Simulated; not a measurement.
A trace of molecular dynamics of a periodic cell of 16 atoms, K2RbCO3F (host K2RbCO3F, host structure C2).

The calculation used DFT PBE, scalar-relativistic, plane waves, PAW. Settings: accuracy low, cutoff 420 eV, k mesh 2x2x2, fermi-dirac smearing 0.05 eV, no spin polarisation.

```yaml
ensemble: NVT, Langevin thermostat
set_temperature: 800 K
friction: 0.02 /fs
seed: 243141
```

```tsv
time (fs)	T (K)	potential energy less start (eV)
0.0	750	0.000
12.0	408	0.938
24.0	620	0.500
36.0	554	0.927
48.0	548	0.792
60.0	630	0.835
72.0	505	0.672
84.0	681	0.725
96.0	604	0.478
108.0	704	0.768
120.0	736	1.128
132.0	536	1.464
144.0	1480	2.968
156.0	590779	76.378
168.0	1603542	27.465
180.0	27373604	91.989
192.0	17369904	118.079
204.0	80747096	1457.404
216.0	190551050	113.187
228.0	118383087	177.878
240.0	119466098	1169.502
252.0	175660739	168.147
264.0	119209399	219.880
276.0	118130784	319.487
288.0	79632015	330.349
300.0	55731910	130.868
312.0	52428621	638.708
324.0	4694144277	6830.639
336.0	11343549772	303.702
348.0	6997092646	1542.033
```

Can this run be trusted? Judge the integration.

The temperature shot up to 1.4e+10 K, far beyond the bath's, so the integration failed: the time step of 6 fs is too long for the fastest motions that this run met, and the later frames carry no physical meaning.

Run time: 48 min on 1 thread of Arm Neoverse V1, on a shared host, peak memory 0.63 GiB.
